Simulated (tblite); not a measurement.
# GFN1-xTB run of C3H9BSi (SMILES C=CB[SiH2]C)

What is the energy difference between two shapes of C3H9BSi at GFN1-xTB? The job is set up through a Python script.

The calculation is run with tblite 0.8.0.

5 further runs of the same task are left out: 5 set aside as unsound or not needed.

## 1. Starting point

C3H9BSi has 14 atoms, charge 0, and is taken as a singlet. As SMILES, `C=CB[SiH2]C`. Geometry: relaxed at GFN2-xTB. This is one conformer, not always the lowest.

Bond lengths: C1–C2 1.336 Å, C2–B3 1.547 Å, B3–Si4 1.964 Å, Si4–C5 1.907 Å, C1–H6 1.079 Å, C1–H7 1.081 Å, C2–H8 1.086 Å, B3–H9 1.175 Å, Si4–H10 1.480 Å, Si4–H11 1.480 Å, C5–H12 1.085 Å, C5–H13 1.087 Å, C5–H14 1.087 Å. Some angles: C1–C2–B3 123.5°, C2–B3–Si4 120.9°, B3–Si4–C5 113.2°, C1–C2–H8 116.6°, B3–C2–H8 119.9°, C2–C1–H6 121.2°, C2–C1–H7 123.1°, C2–B3–H9 116.5°, Si4–B3–H9 122.6°, B3–Si4–H10 113.6°.

## 2. Energy and forces at GFN1-xTB

script.py reads:

```python
# GFN1-xTB energy and gradient
import json
import numpy as np
from tblite.interface import Calculator

symbols = ["C", "C", "B", "Si", "C", "H", "H", "H", "H", "H", "H", "H", "H", "H"]
numbers = np.array([6, 6, 5, 14, 6, 1, 1, 1, 1, 1, 1, 1, 1, 1])
positions = np.array([
    [-1.796720, 2.277950, 1.113560],
    [-1.385840, 1.018770, 0.941480],
    [-0.176860, 0.628050, 0.058900],
    [0.365660, -1.249590, -0.133240],
    [1.879810, -1.482330, -1.268890],
    [-1.291780, 3.101530, 0.632870],
    [-2.642470, 2.543430, 1.731620],
    [-1.949150, 0.248150, 1.460160],
    [0.386620, 1.508960, -0.477620],
    [-0.694950, -2.117620, -0.691560],
    [0.720290, -1.896210, 1.149820],
    [2.159040, -2.527300, -1.359070],
    [2.744000, -0.944640, -0.887670],
    [1.682350, -1.109160, -2.270360],
]) / 0.5291772

calc = Calculator("GFN1-xTB", numbers, positions, charge=0, uhf=0)
sp = calc.singlepoint()

print(f"total energy: {sp.get('energy'):.8f} Eh")
eps = np.atleast_2d(sp.get("orbital-energies")) * 27.211386
occ = np.atleast_2d(sp.get("orbital-occupations"))
filled = occ.sum(axis=0) if eps.shape[0] == 1 else occ[0]
homo = np.nonzero(filled > 0.5)[0].max()
print("  MO   occupation   energy/eV")
for i in range(max(0, homo - 4), min(eps.shape[1], homo + 5)):
    print(f"{i + 1:4d} {filled[i]:10.4f} {eps[0, i]:12.4f}")
mu = sp.get("dipole") * 2.541746
print(f"|mu|: {np.linalg.norm(mu):.4f} D, components " + " ".join(f"{c:.4f}" for c in mu))
q = sp.get("charges")
g = sp.get("gradient")
print("atom     charge      dE/dx        dE/dy        dE/dz   (Eh/bohr)")
for i, s in enumerate(symbols):
    print(f"{s:<2}{i + 1:<3} {q[i]:9.4f} {g[i, 0]:12.7f} {g[i, 1]:12.7f} {g[i, 2]:12.7f}")
print(f"gradient norm {np.linalg.norm(g):.6f} Eh/bohr")
out = {k: np.asarray(sp.get(k)).tolist() for k in ("energy", "gradient", "charges", "dipole", "orbital-energies", "orbital-occupations")}
out.update(symbols=symbols, positions=(positions * 0.529177210903).tolist())
json.dump(out, open("results.json", "w"))
```

Started as:

```sh
python script.py
```

The log of the run:

```text
------------------------------------------------------------
  cycle        total energy    energy error   density error
------------------------------------------------------------
      1     -14.38294572324  -1.4599670E+01   5.4173384E-01
      2     -14.39022552664  -7.2798034E-03   3.2062003E-01
      3     -14.38989499989   3.3052676E-04   2.5746214E-02
      4     -14.39065987419  -7.6487431E-04   5.9879282E-03
      5     -14.39071657197  -5.6697773E-05   1.1761628E-03
      6     -14.39071805836  -1.4863990E-06   3.1977020E-04
      7     -14.39071811667  -5.8301955E-08   7.2105849E-05
      8     -14.39071811776  -1.0978116E-09   1.4631310E-05
------------------------------------------------------------

 total:                                   0.009 sec
total energy: -14.39071812 Eh
  MO   occupation   energy/eV
  10     2.0000     -12.7177
  11     2.0000     -12.5232
  12     2.0000     -12.4658
  13     2.0000     -11.9817
  14     2.0000     -11.2916
  15     0.0000      -9.1052
  16     0.0000      -6.2135
  17     0.0000      -5.0764
  18     0.0000      -4.1196
|mu|: 1.8487 D, components -0.4830 1.7772 0.1609
atom     charge      dE/dx        dE/dy        dE/dz   (Eh/bohr)
C 1     -0.0049   -0.0006628   -0.0004491    0.0005971
C 2     -0.0936    0.0024480   -0.0029676   -0.0014033
B 3      0.1193    0.0074265    0.0058393   -0.0064645
Si4      0.1482   -0.0030356    0.0186398    0.0001243
C 5     -0.2052    0.0102764   -0.0017968   -0.0076959
H 6      0.0338   -0.0010057   -0.0027713    0.0010651
H 7      0.0342    0.0016234   -0.0007400   -0.0011913
H 8      0.0297   -0.0001261    0.0023279   -0.0002161
H 9     -0.0735   -0.0042981   -0.0117454    0.0046975
H 10    -0.0765   -0.0032660   -0.0047042   -0.0032763
H 11    -0.0765    0.0028143   -0.0037532    0.0046441
H 12     0.0570   -0.0039628    0.0055638    0.0023696
H 13     0.0540   -0.0064888   -0.0020806    0.0002945
H 14     0.0540   -0.0017428   -0.0013625    0.0064552
gradient norm 0.033233 Eh/bohr
```

Run time: 0.26 s. Hardware: 1 thread of Arm Neoverse N1, shared host.

## 3. The distorted shape: the charge distribution at GFN1-xTB

job.py reads:

```python
import json
import numpy as np
from tblite.interface import Calculator

symbols = ["C", "C", "B", "Si", "C", "H", "H", "H", "H", "H", "H", "H", "H", "H"]
numbers = np.array([6, 6, 5, 14, 6, 1, 1, 1, 1, 1, 1, 1, 1, 1])
positions = np.array([
    [-1.869758, 2.295621, 1.051265],
    [-1.544441, 1.063637, 0.974846],
    [-0.252601, 0.731609, -0.042114],
    [0.497301, -1.378851, -0.114301],
    [1.787200, -1.535887, -1.096608],
    [-1.141508, 3.120206, 0.658381],
    [-2.564082, 2.559031, 1.754814],
    [-1.877853, 0.243798, 1.462967],
    [0.431191, 1.497729, -0.513980],
    [-0.770485, -2.032064, -0.627698],
    [0.763721, -1.805721, 1.034871],
    [2.105329, -2.443089, -1.436031],
    [2.630976, -0.861748, -0.867787],
    [1.708329, -0.933582, -2.259004],
]) / 0.529177210903

def energy(solvent=None):
    calc = Calculator("GFN1-xTB", numbers, positions, charge=0, uhf=0)
    calc.set("verbosity", 0)
    if solvent:
        calc.add("gbsa-solvation", solvent)
    return calc.singlepoint()

sp = energy()
solvents = ["acetonitrile", "chcl3", "ether", "acetone", "thf", "dmso"]
runs = [energy(s) for s in solvents]
print(f"gas phase: E = {sp.get('energy'):.8f} Eh, dipole {np.linalg.norm(sp.get('dipole')) * 2.541746:.3f} D")
print("solvent          dG(solv)/kJ/mol   dipole/D")
for s, x in zip(solvents, runs):
    print(f"{s:<14} {(x.get('energy') - sp.get('energy')) * 2625.4996:12.4f} {np.linalg.norm(x.get('dipole')) * 2.541746:12.3f}")
out = {k: np.asarray(sp.get(k)).tolist() for k in ("energy", "gradient", "charges", "dipole", "orbital-energies", "orbital-occupations")}
out.update(symbols=symbols, positions=(positions * 0.529177210903).tolist(), state_energies=[float(x.get("energy")) for x in runs], state_dipoles=[float(np.linalg.norm(x.get("dipole"))) for x in runs])
json.dump(out, open("results.json", "w"))
```

Started as:

```sh
python job.py
```

The log of the run:

```text
gas phase: E = -14.26045499 Eh, dipole 2.130 D
solvent          dG(solv)/kJ/mol   dipole/D
acetonitrile       -16.6965        2.316
chcl3              -21.8599        2.286
ether              -21.7237        2.292
acetone            -18.9487        2.324
thf                -22.1025        2.303
dmso               -16.7306        2.317
```

It took 0.28 s on 1 thread of Arm Neoverse N1, shared host.

Atomic charges (e):

| atom | Mulliken |
| --- | --- |
| C1 | -0.026 |
| C2 | -0.100 |
| B3 | +0.093 |
| Si4 | +0.099 |
| C5 | -0.163 |
| H6 | +0.022 |
| H7 | +0.032 |
| H8 | +0.040 |
| H9 | -0.070 |
| H10 | -0.090 |
| H11 | -0.046 |
| H12 | +0.075 |
| H13 | +0.075 |
| H14 | +0.057 |

## 4. Results

Level: GFN1-xTB.

| quantity | value |
| --- | --- |
| first shape: total energy | -14.39072 Eh |
| first shape: dipole moment | 1.85 D |
| first shape: HOMO energy | -11.29 eV |
| first shape: LUMO energy | -9.11 eV |
| first shape: HOMO–LUMO gap | 2.19 eV |
| first shape: largest force on an atom | 0.971 eV/Å |
| distorted shape: total energy | -14.26045 Eh |
| distorted shape: dipole moment | 2.13 D |
| distorted shape: HOMO energy | -10.57 eV |
| distorted shape: LUMO energy | -8.45 eV |
| distorted shape: HOMO–LUMO gap | 2.12 eV |
| distorted shape: largest force on an atom | 11.549 eV/Å |
| energy change with the atoms displaced | 3.545 eV |

What this shows: With the atoms displaced the energy rises by 3.54 eV (82 kcal/mol). The first shape isn't relaxed at this level, so the change isn't measured from a minimum. The largest force (first shape) is 0.97 eV/Å: the shape isn't a stationary point for this species at this level. Mulliken charges (first shape) run from -0.21 on C5 to +0.15 on Si4.
